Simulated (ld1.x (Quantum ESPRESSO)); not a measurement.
# Pseudopotential generation for osmium: PAW, PBE

Task: generate the file, and judge it by its errors in other configurations, its logarithmic derivatives, its ghosts and its cutoff.

The numbers are computed with ld1.x (Quantum ESPRESSO) 7.5 (PBE, scalar-relativistic, spin-unpolarised reference atom).

## Step 1: Starting point

Typed settings, in words:

| Quantity | Value |
| --- | --- |
| element | osmium (Os, Z = 76) |
| type | PAW |
| frozen core | [Kr] 4d10 4f14 |
| valence charge | 16 |
| reference configuration | 5s2 5p6 5d6 6s2 6p0 |
| partial waves | 5s (bound): rcut 1.55, rcutus 1.90 bohr; 6s (bound): rcut 1.55, rcutus 1.90 bohr; 5p (bound): rcut 2.05, rcutus 2.20 bohr; 6p (bound, empty): rcut 2.05, rcutus 2.20 bohr; 5d (bound): rcut 1.60, rcutus 2.20 bohr; 5d channel at 1 Ry: rcut 1.60, rcutus 2.20 bohr; 5f channel at 0.05 Ry: rcut 1.40, rcutus 1.95 bohr; 5f channel at 2.6 Ry: rcut 1.40, rcutus 1.95 bohr |
| local potential | all-electron potential smoothed inside 1.80 bohr (lloc = -1) |
| core correction | a·sin(br)/r model core, default radius (core density twice the valence density) |
| augmentation charge | BESSEL, radius 1.45 bohr |

The nodes and maxima of the atom's own shells, from an earlier all-electron run, set the scale for the radii.

All-electron outer shells of the reference configuration (PBE, scalar-relativistic, ld1.x):

```csv
shell,level (eV),outermost node (bohr),outermost maximum (bohr)
4d,-272.86,0.21,0.44
5s,-91.55,0.51,0.91
4f,-51.98,–,0.40
5p,-50.84,0.55,1.03
5d,-6.25,0.60,1.36
6s,-6.15,1.20,2.48
6p,-1.27,1.44,3.56
```

## Step 2: The generation run

File Os.in:

```
 &input
   title='Os', zed=76., rel=1, dft='PBE', iswitch=3,
   config='[Xe] 4f14 5d6 5f-2 6s2 6p0',
   nld=4, rlderiv=2.40, eminld=-9.0, emaxld=5.0, deld=0.04
 /
 &inputp
   pseudotype=3, lpaw=.true., tm=.true., lloc=-1, rcloc=1.80,
   nlcc=.true.,
   which_augfun='BESSEL', rmatch_augfun=1.45,
   file_pseudopw='Os.UPF', file_wfcaegen='ae.wfc', file_wfcncgen='nc.wfc', file_beta='beta', file_chi='chi', file_wfcusgen='us.wfc'
 /
8
5S  1  0   2.00   0.00  1.55  1.90  0.0
6S  2  0   2.00   0.00  1.55  1.90  0.0
5P  2  1   6.00   0.00  2.05  2.20  0.0
6P  3  1   0.00   0.00  2.05  2.20  0.0
5D  3  2   6.00   0.00  1.60  2.20  0.0
5D  3  2   0.00   1.00  1.60  2.20  0.0
5F  4  3  -2.00   0.05  1.40  1.95  0.0
5F  4  3  -2.00   2.60  1.40  1.95  0.0
 &test
   configts(1)='5s2 5p6 5d6 6s2 6p0'
 /
```

On the command line:

```console
ld1.x < Os.in > Os.out
```

The output, Os.out (without the banner and most projector matrices):

```text
     Program LD1 v.7.5
     --------------------------- All-electron run ----------------------------

     Os
     scalar relativistic calculation

     atomic number is 76.00
     dft =PBE   lsd =0 sic =0 latt =0  beta=0.20 tr2=1.0E-14
     Exchange-correlation= PBE
                           (   1   4   3   4   0   0   0)
     mesh =1275 r(mesh) =  98.91557 a.u. xmin = -7.00 dx = 0.01250
     1 Ry =  13.60569312 eV, c = 137.03599908

     n l     nl                  e(Ry)          e(Ha)          e(eV)
     1 0     1S 1( 2.00)     -5430.1462     -2715.0731    -73880.9027
     2 0     2S 1( 2.00)      -945.6987      -472.8494    -12866.8869
     2 1     2P 1( 6.00)      -823.3600      -411.6800    -11202.3830
     3 0     3S 1( 2.00)      -220.0785      -110.0393     -2994.3208
     3 1     3P 1( 6.00)      -184.1637       -92.0819     -2505.6750
     4 0     4S 1( 2.00)       -46.4449       -23.2225      -631.9155
     4 1     4P 1( 6.00)       -34.6678       -17.3339      -471.6795
     3 2     3D 1(10.00)      -144.0773       -72.0387     -1960.2717
     5 0     5S 1( 2.00)        -6.7289        -3.3645       -91.5514
     5 1     5P 1( 6.00)        -3.7366        -1.8683       -50.8392
     4 2     4D 1(10.00)       -20.0549       -10.0275      -272.8609
     4 3     4F 1(14.00)        -3.8204        -1.9102       -51.9789
     5 2     5D 1( 6.00)        -0.4597        -0.2299        -6.2549
     6 0     6S 1( 2.00)        -0.4518        -0.2259        -6.1465
     6 1     6P 1( 0.00)        -0.0933        -0.0466        -1.2693

     final scf error:  2.4E-15 reached in  25 iterations

     Etot =  -34507.716204 Ry,  -17253.858102 Ha, -469501.397054 eV

     Ekin =   38256.971299 Ry,   19128.485650 Ha,  520512.611316 eV
     Encl =  -85532.524044 Ry,  -42766.262022 Ha,-1163729.274172 eV
     Eh   =   13444.156886 Ry,    6722.078443 Ha,  182917.072883 eV
     Exc  =    -676.320346 Ry,    -338.160173 Ha,   -9201.807080 eV

     normalization and overlap integrals

     s(1S/1S) =  1.000000  <r> =   0.0177  <r2> =    0.0004  r(max) =   0.0110
     s(2S/2S) =  1.000000  <r> =   0.0749  <r2> =    0.0066  r(max) =   0.0636
     s(2P/2P) =  1.000000  <r> =   0.0673  <r2> =    0.0055  r(max) =   0.0520
     s(3S/3S) =  1.000000  <r> =   0.1939  <r2> =    0.0430  r(max) =   0.1794
     s(3P/3P) =  1.000000  <r> =   0.1945  <r2> =    0.0439  r(max) =   0.1772
     s(4S/4S) =  1.000000  <r> =   0.4318  <r2> =    0.2104  r(max) =   0.4042
     s(4P/4P) =  1.000000  <r> =   0.4594  <r2> =    0.2400  r(max) =   0.4250
     s(3D/3D) =  1.000000  <r> =   0.1762  <r2> =    0.0364  r(max) =   0.1450
     s(5S/5S) =  1.000000  <r> =   1.0059  <r2> =    1.1360  r(max) =   0.9110
     s(5P/5P) =  1.000000  <r> =   1.1696  <r2> =    1.5498  r(max) =   1.0323
     s(4D/4D) =  1.000000  <r> =   0.4890  <r2> =    0.2767  r(max) =   0.4357
     s(4F/4F) =  1.000000  <r> =   0.5565  <r2> =    0.3822  r(max) =   0.4042
     s(5D/5D) =  1.000000  <r> =   1.8168  <r2> =    3.9997  r(max) =   1.3590
     s(6S/6S) =  1.000000  <r> =   2.9803  <r2> =   10.1824  r(max) =   2.4763
     s(6P/6P) =  1.000000  <r> =   4.6965  <r2> =   26.2011  r(max) =   3.5582

     ------------------------ End of All-electron run ------------------------

     --------------------- Generating PAW atomic setup --------------------

      Generating local potential from pseudized AE potential:
      Matching radius rcloc =   1.8000

      Local pseudo, rcloc= 1.812 Estimated cut-off energy=     7.71 Ry

      Computing core charge for nlcc:

       r > 0.80 : true rho core
       r < 0.80 : rho core = a sin(br)/r    a=  42.15  b=   3.32

      Integrated core pseudo-charge :  13.79
      Wfc-us  5S rcutus= 1.905  Estimated cut-off energy=    15.96 Ry
      Wfc-us  6S rcutus= 1.905  Estimated cut-off energy=    32.45 Ry
      Wfc-us  5P rcutus= 2.213  Estimated cut-off energy=    18.09 Ry
      Wfc-us  6P rcutus= 2.213  Estimated cut-off energy=    33.81 Ry
      Wfc-us  5D rcutus= 2.213  Estimated cut-off energy=    23.79 Ry
      Wfc-us  5D rcutus= 2.213  Estimated cut-off energy=    38.81 Ry
      Wfc-us  5F rcutus= 1.953  Estimated cut-off energy=    36.90 Ry
      Wfc-us  5F rcutus= 1.953  Estimated cut-off energy=    39.78 Ry

     Required augmentation: BESSEL   radius:    1.450000
     Suggested rho cutoff for augmentation:  72.05 Ry

     Estimated PAW energy = -832.637033 Ryd

     The PAW screened D coefficients
     2.15791     4.55264     0.00000     0.00000     0.00000     0.00000
     0.00000     0.00000
     4.55264     3.14865     0.00000     0.00000     0.00000     0.00000
     0.00000     0.00000
     0.00000     0.00000    -1.94037     1.00416     0.00000     0.00000
     0.00000     0.00000
     0.00000     0.00000     1.00416     0.52981     0.00000     0.00000
     0.00000     0.00000
     0.00000     0.00000     0.00000     0.00000    -0.27740    -0.04422
     0.00000     0.00000
     0.00000     0.00000     0.00000     0.00000    -0.04422    -0.13460
     0.00000     0.00000
     0.00000     0.00000     0.00000     0.00000     0.00000     0.00000
     0.03793     0.03505
     0.00000     0.00000     0.00000     0.00000     0.00000     0.00000
     0.03505     0.04172

     The PAW descreened D coefficients (US)
     2.58368     0.05808     0.00000     0.00000     0.00000     0.00000
     0.00000     0.00000
     0.05808    -1.17235     0.00000     0.00000     0.00000     0.00000
     0.00000     0.00000
     0.00000     0.00000     4.95730    -1.53492     0.00000     0.00000
     0.00000     0.00000
     0.00000     0.00000    -1.53492    -2.66255     0.00000     0.00000
     0.00000     0.00000
     0.00000     0.00000     0.00000     0.00000     2.41128     0.94960
     0.00000     0.00000
     0.00000     0.00000     0.00000     0.00000     0.94960    -0.24567
     0.00000     0.00000
     0.00000     0.00000     0.00000     0.00000     0.00000     0.00000
     0.13109     0.13198
     0.00000     0.00000     0.00000     0.00000     0.00000     0.00000
     0.13198     0.18730

     ------------------- End of pseudopotential generation -------------------

     [... the all-electron block is printed once more ...]


     Computing logarithmic derivative in   2.40016
     Computing logarithmic derivative in   2.40016
     Computing the partial wave expansion
     R is outside the sphere for l=    0 j= 0.00
     R is outside the sphere for l=    0 j= 0.00
     R is outside the sphere for l=    1 j= 0.00
     R is outside the sphere for l=    1 j= 0.00
     R is outside the sphere for l=    2 j= 0.00
     R is outside the sphere for l=    2 j= 0.00
     R is outside the sphere for l=    3 j= 0.00
     R is outside the sphere for l=    3 j= 0.00

     ---------------------- Testing the pseudopotential ----------------------

     Os
     scalar relativistic calculation

     atomic number is 76.00   valence charge is 16.00
     dft = SLA  PW   PBX  PBC   lsd =0 sic =0 latt =0  beta=0.20 tr2=1.0E-14
     mesh =1275 r(mesh) =  98.91557 xmin = -7.00 dx = 0.01250

     n l     nl             e AE (Ry)        e PS (Ry)    De AE-PS (Ry)
     1 0     5S   1( 2.00)       -6.72891       -6.72883       -0.00008
     2 1     5P   1( 6.00)       -3.73661       -3.73655       -0.00006
     3 2     5D   1( 6.00)       -0.45972       -0.45970       -0.00003
     2 0     6S   1( 2.00)       -0.45176       -0.45175       -0.00001
     3 1     6P   1( 0.00)       -0.09329       -0.09329       -0.00000

     eps = 2.9E-15  iter = 11

     Etot =  -34507.716204 Ry,  -17253.858102 Ha, -469501.397054 eV
     Etotps =  -832.637035 Ry,    -416.318517 Ha,  -11328.603978 eV

     Ekin =     326.934042 Ry,     163.467021 Ha,    4448.164250 eV
     Encl =    -632.316313 Ry,    -316.158156 Ha,   -8603.101706 eV
     Ehrt =     149.065934 Ry,      74.532967 Ha,    2028.145353 eV
     Ecxc =    -676.320698 Ry,    -338.160349 Ha,   -9201.811875 eV
     (Ecc =     -35.384897 Ry,     -17.692449 Ha,    -481.436056 eV)

     ---------------------- End of pseudopotential test ----------------------
```

Run time: 3.2 s. Hardware: 1 thread of Neoverse-V1, shared host. (Generation and the later configuration tests together.)

All-electron and pseudo partial waves u(r) = r·R(r), from the program's wave files:

```csv
r (bohr),6s AE,6s PS
0.110,0.0911,0.2720
0.220,-0.0092,0.5164
0.330,-0.1948,0.7094
0.440,-0.0981,0.8340
0.550,0.0978,0.8819
0.660,0.2476,0.8543
0.770,0.3087,0.7609
0.880,0.2904,0.6177
0.990,0.2168,0.4439
1.100,0.1118,0.2593
1.210,-0.0059,0.0806
1.320,-0.1234,-0.0800
1.430,-0.2331,-0.2162
1.540,-0.3306,-0.3268
1.650,-0.4140,-0.4143
1.760,-0.4833,-0.4837
1.870,-0.5389,-0.5389
1.980,-0.5820,-0.5820
2.090,-0.6139,-0.6139
2.200,-0.6359,-0.6359
2.310,-0.6494,-0.6494
2.420,-0.6556,-0.6556
2.530,-0.6557,-0.6557
2.640,-0.6506,-0.6506
2.750,-0.6412,-0.6412
2.860,-0.6284,-0.6284
```

[end of part 1 of 2]
